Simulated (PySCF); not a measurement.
# CH5AlF3NS: core binding energies at several levels of theory

How much do the core binding energies of CH5AlF3NS (`[NH3+][AlH2-][S]C(F)(F)F`) depend on the level of theory, and what does each level cost?

Programs: PySCF 2.14.0, with density-fitted response routines of our own. Each step states its level of theory. These are calculated values for one molecule in the gas phase, unless marked as measured. Atoms count from 0, in the outputs and in this text.

**1. The starting structure**

12 atoms, charge 0, multiplicity 1; geometry from: GFN2-xTB. The atoms were then displaced at random by about 0.01 Å, so the start is not that level's minimum.

Bonds of the start (Å): N0–Al1 2.05, Al1–S2 2.29, S2–C3 1.71, C3–F4 1.34, C3–F5 1.36, C3–F6 1.38, N0–H7 1.03, N0–H8 1.02, N0–H9 0.98, Al1–H10 1.54, Al1–H11 1.55.

**2. Relaxing the molecule at PBE0-D3(BJ)/def2-SVP**

What the job is given:

```
{"job": {"xc": "PBE0", "basis": "def2-SVP", "d3": "d3bj", "grid": 1, "shake": 0.01, "kind": "geom"}, "charge": 0, "multiplicity": 1}
N      2.177910     0.057690     0.063380
Al     0.243250    -0.608960     0.020840
S     -0.672580     1.472670     0.316560
C     -2.074380     0.489200     0.313590
F     -2.758810     0.459220     1.467910
F     -2.999270     0.842350    -0.611830
F     -1.820670    -0.845550     0.051260
H      2.368990     0.631660     0.896110
H      2.369050     0.675230    -0.728740
H      2.784030    -0.716640     0.055700
H      0.162450    -1.075950    -1.441080
H      0.259720    -1.409190     1.351990
```

Launch:

```console
> OMP_NUM_THREADS=1 python probes_run.py task.json out
```

This one command runs all jobs of the session in turn.

Log:

```text
step   0  E = -1034.93141880  max force = 0.066900
step   1  E = -1034.94464419  max force = 0.010535
step   2  E = -1034.94577366  max force = 0.006380
step   3  E = -1034.94679763  max force = 0.007024
step   4  E = -1034.94734467  max force = 0.007016
step   5  E = -1034.94795285  max force = 0.005464
step   6  E = -1034.94835486  max force = 0.002699
step   7  E = -1034.94856022  max force = 0.002606
step   8  E = -1034.94864436  max force = 0.001829
step   9  E = -1034.94867750  max force = 0.000994
step  10  E = -1034.94868614  max force = 0.000871
step  11  E = -1034.94868783  max force = 0.001030
step  12  E = -1034.94869953  max force = 0.000814
step  13  E = -1034.94870746  max force = 0.000718
step  14  E = -1034.94870740  max force = 0.000507
step  15  E = -1034.94871018  max force = 0.000381
optimisation converged
```

Wall time 3.3 min (1 thread of Arm Neoverse N1, shared host); peak memory 0.54 GiB.

Relaxation path:

```
step  energy from step 0 (eV)  largest force component (eV/Å)
   0                   0.0000                          3.4401
   1                  -0.3599                          0.5417
   2                  -0.3906                          0.3281
   3                  -0.4185                          0.3612
   4                  -0.4334                          0.3608
   5                  -0.4499                          0.2810
   6                  -0.4609                          0.1388
   7                  -0.4664                          0.1340
   8                  -0.4687                          0.0941
   9                  -0.4696                          0.0511
  10                  -0.4699                          0.0448
  11                  -0.4699                          0.0530
  12                  -0.4702                          0.0419
  13                  -0.4704                          0.0369
  14                  -0.4704                          0.0261
  15                  -0.4705                          0.0196
```

Close pairs (by a distance rule), those that changed most:

```
   bond  before (Å)  after (Å)  change (Å)
 Al1–F6       2.078      2.684      +0.606
  S2–C3       1.712      1.796      +0.084
Al1–H10       1.537      1.592      +0.056
Al1–H11       1.553      1.592      +0.039
  N0–H9       0.983      1.022      +0.038
  C3–F6       1.384      1.356      -0.028
  C3–F5       1.355      1.329      -0.026
 N0–Al1       2.047      2.063      +0.016
```

The end geometry stands in the next job.

```
                         at the end point                value
  point group (found at 0.08 Å tolerance)                   C1
rotational constants (GHz, main isotopes)  3.556, 0.976, 0.899
                        dipole moment (D)                 7.00
```

**3. X-ray photoelectron lines: SCAN, X2C**

What the job is given:

```
{"job": {"kind": "xps"}, "charge": 0, "multiplicity": 1}
N      2.191538     0.387915    -0.236586
Al     0.458632    -0.718012    -0.067277
S     -0.775325     1.156469     0.371369
C     -2.316572     0.278130     0.654248
F     -2.768991     0.418341     1.896402
F     -3.284328     0.676234    -0.164679
F     -2.153824    -1.052615     0.449418
H      2.371608     0.919490     0.617806
H      2.144249     1.056916    -1.007805
H      3.004377    -0.208956    -0.400348
H      0.341186    -1.309998    -1.540867
H      0.826489    -1.631873     1.183633
```

With the program's defaults for keys left out, this is: delta-SCF UKS SCAN, pcX-2 on the ionised atom, pcseg-1 elsewhere, spin-free X2C.

Log:

```text
ground state, core basis on atom 0 (N), 162 functions
  cycle   1  E = -1037.44265993  |g| = 8.46e-01
  cycle   2  E = -1037.21778036  |g| = 1.43e+00
  cycle   3  E = -1037.57706440  |g| = 1.07e-01
  cycle   4  E = -1037.58003215  |g| = 4.06e-02
  cycle   5  E = -1037.58046931  |g| = 8.56e-03
  cycle   6  E = -1037.58048704  |g| = 3.84e-03
  cycle   7  E = -1037.58049217  |g| = 1.35e-03
  cycle   8  E = -1037.58049193  |g| = 4.42e-04
  E(ground) = -1037.62080612 Eh
hole in N 1s of atom 0
  cycle   1  E = -1021.89871353  |g| = 1.85e+00
  cycle   2  E = -1015.28592916  |g| = 3.20e+00
  cycle   3  E = -1022.23375940  |g| = 6.96e-01
  cycle   4  E = -1022.51168051  |g| = 3.27e-01
  cycle   5  E = -1022.56528349  |g| = 1.50e-01
  cycle   6  E = -1022.57499595  |g| = 5.96e-02
  cycle   7  E = -1022.57611275  |g| = 1.31e-02
  cycle   8  E = -1022.57618620  |g| = 5.27e-03
  cycle   9  E = -1022.57620013  |g| = 1.86e-03
  cycle  10  E = -1022.57620162  |g| = 1.11e-03
  cycle  11  E = -1022.57620278  |g| = 3.01e-04
  E(ion) = -1022.61700949 Eh   <S^2> = 0.7641   hole on atom = 1.000   binding energy = 408.274 eV
ground state, core basis on atom 1 (Al), 173 functions
  cycle   1  E = -1037.63870100  |g| = 2.42e-01
  cycle   2  E = -1037.63878417  |g| = 4.45e-02
  cycle   3  E = -1037.63880210  |g| = 3.08e-02
  cycle   4  E = -1037.63895578  |g| = 7.11e-03
  cycle   5  E = -1037.63897190  |g| = 1.32e-03
  cycle   6  E = -1037.63897159  |g| = 1.90e-04
  E(ground) = -1037.64399273 Eh
hole in Al 1s of atom 1
  cycle   1  E = -979.05689161  |g| = 3.97e+00
  cycle   2  E = -979.26828942  |g| = 1.99e+00
  cycle   3  E = -979.77672537  |g| = 6.57e-01
  cycle   4  E = -979.99192920  |g| = 3.46e-01
  cycle   5  E = -980.06036843  |g| = 1.21e-01
  cycle   6  E = -980.06528850  |g| = 4.46e-02
  cycle   7  E = -980.06591903  |g| = 1.06e-02
  cycle   8  E = -980.06597433  |g| = 5.00e-03
  cycle   9  E = -980.06598564  |g| = 2.01e-03
  cycle  10  E = -980.06598815  |g| = 3.93e-04
  E(ion) = -980.07582948 Eh   <S^2> = 0.7521   hole on atom = 1.000   binding energy = 1566.510 eV
hole in Al 2p of atom 1
  cycle   1  E = -1034.39638481  |g| = 1.07e+00
  cycle   2  E = -1034.32442746  |g| = 9.53e-01
  cycle   3  E = -1034.62626563  |g| = 2.82e-01
  cycle   4  E = -1034.67451182  |g| = 1.01e-01
  cycle   5  E = -1034.67837481  |g| = 6.04e-02
  cycle   6  E = -1034.67967579  |g| = 1.18e-02
  cycle   7  E = -1034.67972075  |g| = 4.60e-03
  cycle   8  E = -1034.67973039  |g| = 2.06e-03
  cycle   9  E = -1034.67973495  |g| = 4.24e-04
  E(ion) = -1034.69331160 Eh   <S^2> = 0.7515   hole on atom = 1.003   binding energy = 80.292 eV
  2p3/2 = 79.955 eV   2p1/2 = 80.443 eV
ground state, core basis on atom 2 (S), 173 functions
  cycle   1  E = -1037.71588965  |g| = 4.05e-01
  cycle   2  E = -1037.71570301  |g| = 4.63e-02
  cycle   3  E = -1037.71491977  |g| = 7.16e-02
  cycle   4  E = -1037.71626188  |g| = 6.33e-03
  cycle   5  E = -1037.71626780  |g| = 3.76e-03
  cycle   6  E = -1037.71626986  |g| = 4.60e-04
  E(ground) = -1037.74469554 Eh
hole in S 1s of atom 2
  cycle   1  E = -945.49556779  |g| = 5.08e+00
  cycle   2  E = -944.40196670  |g| = 2.43e+00
  cycle   3  E = -938.82639447  |g| = 2.62e+00
  cycle   4  E = -946.68030230  |g| = 2.56e-01
  cycle   5  E = -946.67126875  |g| = 3.01e-01
  cycle   6  E = -946.71134310  |g| = 6.36e-02
  cycle   7  E = -946.71250638  |g| = 2.96e-02
  cycle   8  E = -946.71279928  |g| = 9.10e-03
  cycle   9  E = -946.71282407  |g| = 3.97e-03
  cycle  10  E = -946.71283028  |g| = 1.01e-03
  cycle  11  E = -946.71283083  |g| = 3.89e-04
  E(ion) = -946.73480078 Eh   <S^2> = 0.7515   hole on atom = 1.000   binding energy = 2476.505 eV
hole in S 2p of atom 2
  cycle   1  E = -1031.04613499  |g| = 1.52e+00
  cycle   2  E = -1029.60038052  |g| = 1.64e+00
  cycle   3  E = -1031.12161393  |g| = 7.70e-01
  cycle   4  E = -1031.46117683  |g| = 2.03e-01
  cycle   5  E = -1031.47993097  |g| = 1.51e-01
  cycle   6  E = -1031.48780447  |g| = 2.78e-02
  cycle   7  E = -1031.48807972  |g| = 1.37e-02
  cycle   8  E = -1031.48814792  |g| = 4.79e-03
  cycle   9  E = -1031.48815477  |g| = 2.08e-03
  cycle  10  E = -1031.48816043  |g| = 5.63e-04
  cycle  11  E = -1031.48816064  |g| = 2.44e-04
  E(ion) = -1031.52455408 Eh   <S^2> = 0.7551   hole on atom = 1.001   binding energy = 169.259 eV
  2p3/2 = 168.660 eV   2p1/2 = 169.907 eV
ground state, core basis on atom 3 (C), 162 functions
  cycle   1  E = -1037.58311163  |g| = 6.28e-02
  cycle   2  E = -1037.58297961  |g| = 3.86e-02
  cycle   3  E = -1037.58309714  |g| = 3.14e-02
  cycle   4  E = -1037.58327555  |g| = 3.59e-03
  cycle   5  E = -1037.58328025  |g| = 1.03e-03
  cycle   6  E = -1037.58327770  |g| = 2.34e-04
  E(ground) = -1037.62334777 Eh
hole in C 1s of atom 3
  cycle   1  E = -1026.07078188  |g| = 1.51e+00
  cycle   2  E = -1015.81058799  |g| = 4.19e+00
  cycle   3  E = -1026.22225253  |g| = 9.52e-01
  cycle   4  E = -1026.46501295  |g| = 6.80e-01
  cycle   5  E = -1026.61527668  |g| = 1.21e-01
  cycle   6  E = -1026.62123800  |g| = 3.48e-02
  cycle   7  E = -1026.62191358  |g| = 1.18e-02
  cycle   8  E = -1026.62199255  |g| = 5.17e-03
  cycle   9  E = -1026.62200603  |g| = 2.36e-03
  cycle  10  E = -1026.62200791  |g| = 1.59e-03
  cycle  11  E = -1026.62200916  |g| = 8.21e-04
  cycle  12  E = -1026.62200886  |g| = 2.75e-04
  E(ion) = -1026.66713581 Eh   <S^2> = 0.7764   hole on atom = 1.000   binding energy = 298.134 eV
ground state, core basis on atom 4 (F), 162 functions
  cycle   1  E = -1037.61320025  |g| = 1.19e-01
  cycle   2  E = -1037.61274972  |g| = 6.93e-02
  cycle   3  E = -1037.61282522  |g| = 6.63e-02
  cycle   4  E = -1037.61344044  |g| = 3.35e-03
  cycle   5  E = -1037.61344486  |g| = 1.09e-03
  cycle   6  E = -1037.61344354  |g| = 1.09e-04
  E(ground) = -1037.65779430 Eh
hole in F 1s of atom 4
  cycle   1  E = -1011.22733425  |g| = 2.58e+00
  cycle   2  E = -1009.48343541  |g| = 2.64e+00
  cycle   3  E = -1011.51369090  |g| = 1.04e+00
  cycle   4  E = -1012.04775711  |g| = 4.11e-01
  cycle   5  E = -1012.10907955  |g| = 1.43e-01
  cycle   6  E = -1012.11665186  |g| = 5.44e-02
  cycle   7  E = -1012.11766404  |g| = 1.27e-02
  cycle   8  E = -1012.11773303  |g| = 5.02e-03
  cycle   9  E = -1012.11774749  |g| = 1.28e-03
  cycle  10  E = -1012.11774783  |g| = 5.03e-04
  cycle  11  E = -1012.11774819  |g| = 2.99e-04
  E(ion) = -1012.16962862 Eh   <S^2> = 0.7574   hole on atom = 1.000   binding energy = 693.568 eV
```

Run time: 79 s. Hardware: 1 thread of Arm Neoverse N1, shared host; peak memory 0.63 GiB.

The holes in one table. −ε is the ground-state orbital energy:

```
       hole  stands for                       environment  ΔSCF (eV; 2p as the shell's mean)  −ε (eV)   ⟨S²⟩
  N1s on N0          N0  donor nitrogen of a Lewis adduct                             408.27    388.6  0.764
Al1s on Al1         Al1     aluminium bonded to N, S, 2 H                            1566.51   1518.0  0.752
Al2p on Al1         Al1     aluminium bonded to N, S, 2 H                              80.12     70.5  0.752
  S1s on S2          S2            sulfur bonded to C, Al                            2476.51   2414.5  0.752
  S2p on S2          S2            sulfur bonded to C, Al                             169.08    157.6  0.755
  C1s on C3          C3                        CF3 carbon                             298.13    280.9  0.776
  F1s on F4  F4, F5, F6         fluorine of an SCF3 group                             693.57    667.6  0.757
```

Each hole run stands for the others of its class of like atoms.

With the spin-orbit splitting: Al1 2p3/2 79.96, 2p1/2 80.44 eV; S2 2p3/2 168.66, 2p1/2 169.91 eV. The table gives each 2p level as the mean over the whole 2p shell (two parts 2p3/2, one part 2p1/2), which differs a little from the single hole in the log.

**4. X-ray photoelectron lines: B3LYP, X2C**

Settings changed since step 3:

```diff
@@ -1,2 +1,2 @@
-{"job": {"kind": "xps"}, "charge": 0, "multiplicity": 1}
+{"job": {"kind": "xps", "xc": "B3LYP"}, "charge": 0, "multiplicity": 1}
 N      2.191538     0.387915    -0.236586
```

Method: delta-SCF UKS B3LYP, pcX-2 on the ionised atom, pcseg-1 elsewhere, spin-free X2C.

Log:

```text
ground state, core basis on atom 0 (N), 162 functions
  cycle   1  E = -1037.56107679  |g| = 8.96e-01
  cycle   2  E = -1037.36239872  |g| = 1.43e+00
  cycle   3  E = -1037.71780391  |g| = 6.88e-02
  cycle   4  E = -1037.71898607  |g| = 3.11e-02
  cycle   5  E = -1037.71924806  |g| = 6.98e-03
  cycle   6  E = -1037.71926025  |g| = 2.40e-03
  cycle   7  E = -1037.71926094  |g| = 3.88e-04
  E(ground) = -1037.71971780 Eh
hole in N 1s of atom 0
  cycle   1  E = -1022.04685028  |g| = 1.86e+00
  cycle   2  E = -1019.76548544  |g| = 2.48e+00
  cycle   3  E = -1022.49794700  |g| = 5.81e-01
  cycle   4  E = -1022.67903023  |g| = 2.59e-01
  cycle   5  E = -1022.71159968  |g| = 1.19e-01
  cycle   6  E = -1022.71653032  |g| = 3.08e-02
  cycle   7  E = -1022.71683592  |g| = 8.27e-03
  cycle   8  E = -1022.71686942  |g| = 3.07e-03
  cycle   9  E = -1022.71687294  |g| = 9.90e-04
  cycle  10  E = -1022.71687436  |g| = 5.19e-04
  cycle  11  E = -1022.71687377  |g| = 1.88e-04
  E(ion) = -1022.71749258 Eh   <S^2> = 0.7584   hole on atom = 1.000   binding energy = 408.231 eV
ground state, core basis on atom 1 (Al), 173 functions
  cycle   1  E = -1037.75174656  |g| = 1.39e-01
  cycle   2  E = -1037.75181263  |g| = 3.74e-02
  cycle   3  E = -1037.75186838  |g| = 2.47e-02
  cycle   4  E = -1037.75196786  |g| = 6.39e-03
  cycle   5  E = -1037.75197578  |g| = 6.36e-04
  cycle   6  E = -1037.75197615  |g| = 9.43e-05
  E(ground) = -1037.75216838 Eh
hole in Al 1s of atom 1
  cycle   1  E = -979.19911309  |g| = 4.02e+00
  cycle   2  E = -979.54358956  |g| = 1.92e+00
  cycle   3  E = -980.04702252  |g| = 5.35e-01
  cycle   4  E = -980.17936980  |g| = 2.65e-01
  cycle   5  E = -980.22151684  |g| = 6.77e-02
  cycle   6  E = -980.22306678  |g| = 2.29e-02
  cycle   7  E = -980.22323712  |g| = 4.56e-03
  cycle   8  E = -980.22324979  |g| = 1.37e-03
  cycle   9  E = -980.22325110  |g| = 3.35e-04
  E(ion) = -980.22340773 Eh   <S^2> = 0.7518   hole on atom = 1.000   binding energy = 1565.437 eV
hole in Al 2p of atom 1
  cycle   1  E = -1034.51818565  |g| = 1.08e+00
  cycle   2  E = -1034.53038907  |g| = 8.70e-01
  cycle   3  E = -1034.77415862  |g| = 1.97e-01
  cycle   4  E = -1034.79758152  |g| = 6.82e-02
  cycle   5  E = -1034.79967340  |g| = 3.35e-02
  cycle   6  E = -1034.80007150  |g| = 3.99e-03
  cycle   7  E = -1034.80007826  |g| = 1.12e-03
  cycle   8  E = -1034.80007857  |g| = 5.23e-04
  cycle   9  E = -1034.80008072  |g| = 1.24e-04
  E(ion) = -1034.80025084 Eh   <S^2> = 0.7515   hole on atom = 1.003   binding energy = 80.326 eV
  2p3/2 = 80.093 eV   2p1/2 = 80.529 eV
ground state, core basis on atom 2 (S), 173 functions
  cycle   1  E = -1037.84367545  |g| = 2.21e-01
  cycle   2  E = -1037.84379097  |g| = 3.63e-02
  cycle   3  E = -1037.84379629  |g| = 2.84e-02
  cycle   4  E = -1037.84393672  |g| = 8.77e-03
  cycle   5  E = -1037.84394794  |g| = 1.19e-03
  cycle   6  E = -1037.84394886  |g| = 1.22e-04
  E(ground) = -1037.84466906 Eh
hole in S 1s of atom 2
  cycle   1  E = -945.70783379  |g| = 5.14e+00
  cycle   2  E = -946.03225996  |g| = 2.19e+00
  cycle   3  E = -946.56150558  |g| = 8.90e-01
  cycle   4  E = -946.87448188  |g| = 3.09e-01
  cycle   5  E = -946.90905542  |g| = 9.40e-02
  cycle   6  E = -946.91181548  |g| = 2.45e-02
  cycle   7  E = -946.91202728  |g| = 9.52e-03
  cycle   8  E = -946.91206325  |g| = 9.94e-04
  cycle   9  E = -946.91206283  |g| = 4.37e-04
  E(ion) = -946.91281216 Eh   <S^2> = 0.7515   hole on atom = 1.000   binding energy = 2474.382 eV
hole in S 2p of atom 2
  cycle   1  E = -1031.20518402  |g| = 1.52e+00
  cycle   2  E = -1031.14860802  |g| = 1.25e+00
  cycle   3  E = -1031.59562028  |g| = 3.02e-01
  cycle   4  E = -1031.62934381  |g| = 1.18e-01
  cycle   5  E = -1031.63308731  |g| = 3.56e-02
  cycle   6  E = -1031.63362985  |g| = 1.03e-02
  cycle   7  E = -1031.63367558  |g| = 1.02e-03
  cycle   8  E = -1031.63367747  |g| = 5.44e-04
  cycle   9  E = -1031.63367703  |g| = 2.56e-04
  E(ion) = -1031.63442238 Eh   <S^2> = 0.7532   hole on atom = 1.001   binding energy = 168.989 eV
  2p3/2 = 168.453 eV   2p1/2 = 169.682 eV
ground state, core basis on atom 3 (C), 162 functions
  cycle   1  E = -1037.72070089  |g| = 5.56e-02
  cycle   2  E = -1037.72042135  |g| = 5.58e-02
  cycle   3  E = -1037.72094676  |g| = 1.53e-02
  cycle   4  E = -1037.72098912  |g| = 2.57e-03
  cycle   5  E = -1037.72098952  |g| = 4.88e-04
  E(ground) = -1037.72162011 Eh
hole in C 1s of atom 3
  cycle   1  E = -1026.21778536  |g| = 1.51e+00
  cycle   2  E = -1019.15748552  |g| = 3.57e+00
  cycle   3  E = -1026.54036192  |g| = 6.45e-01
  cycle   4  E = -1026.71121815  |g| = 4.00e-01
  cycle   5  E = -1026.75877700  |g| = 1.28e-01
  cycle   6  E = -1026.76414584  |g| = 2.46e-02
  cycle   7  E = -1026.76443947  |g| = 8.15e-03
  cycle   8  E = -1026.76446475  |g| = 4.77e-03
  cycle   9  E = -1026.76447252  |g| = 9.76e-04
  cycle  10  E = -1026.76447422  |g| = 4.52e-04
  E(ion) = -1026.76506526 Eh   <S^2> = 0.7632   hole on atom = 1.000   binding energy = 298.143 eV
ground state, core basis on atom 4 (F), 162 functions
  cycle   1  E = -1037.75888894  |g| = 8.47e-02
  cycle   2  E = -1037.75866281  |g| = 5.50e-02
  cycle   3  E = -1037.75888465  |g| = 3.78e-02
  cycle   4  E = -1037.75907720  |g| = 1.87e-03
  cycle   5  E = -1037.75907629  |g| = 7.76e-04
  cycle   6  E = -1037.75907876  |g| = 7.09e-05
  E(ground) = -1037.75974860 Eh
hole in F 1s of atom 4
  cycle   1  E = -1011.38681086  |g| = 2.60e+00
  cycle   2  E = -1010.36394673  |g| = 2.54e+00
  cycle   3  E = -1011.94608423  |g| = 8.14e-01
  cycle   4  E = -1012.21349128  |g| = 4.09e-01
  cycle   5  E = -1012.28105216  |g| = 8.41e-02
  cycle   6  E = -1012.28323687  |g| = 3.67e-02
  cycle   7  E = -1012.28366789  |g| = 7.96e-03
  cycle   8  E = -1012.28370241  |g| = 2.04e-03
  cycle   9  E = -1012.28370419  |g| = 5.98e-04
  cycle  10  E = -1012.28370448  |g| = 2.72e-04
  E(ion) = -1012.28444720 Eh   <S^2> = 0.7551   hole on atom = 1.000   binding energy = 693.218 eV
```

It took 2.2 min on 1 thread of Arm Neoverse N1, shared host; peak memory 0.72 GiB.

Binding energies by hole, beside the orbital energy of the ground state; the difference holds orbital relaxation and, for a density functional, its self-interaction error:

```
       hole  stands for                       environment  ΔSCF (eV; 2p as the shell's mean)  −ε (eV)   ⟨S²⟩
  N1s on N0          N0  donor nitrogen of a Lewis adduct                             408.23    392.3  0.758
Al1s on Al1         Al1     aluminium bonded to N, S, 2 H                            1565.44   1527.1  0.752
Al2p on Al1         Al1     aluminium bonded to N, S, 2 H                              80.24     72.7  0.752
  S1s on S2          S2            sulfur bonded to C, Al                            2474.38   2424.5  0.751
  S2p on S2          S2            sulfur bonded to C, Al                             168.86    159.8  0.753
  C1s on C3          C3                        CF3 carbon                             298.14    284.1  0.763
  F1s on F4  F4, F5, F6         fluorine of an SCF3 group                             693.22    672.9  0.755
```

Each hole run stands for the others of its class of like atoms.

With the spin-orbit splitting: Al1 2p3/2 80.09, 2p1/2 80.53 eV; S2 2p3/2 168.45, 2p1/2 169.68 eV. The table gives each 2p level as the mean over the whole 2p shell (two parts 2p3/2, one part 2p1/2), which differs a little from the single hole in the log.

(Continued in part 2 of 4.)
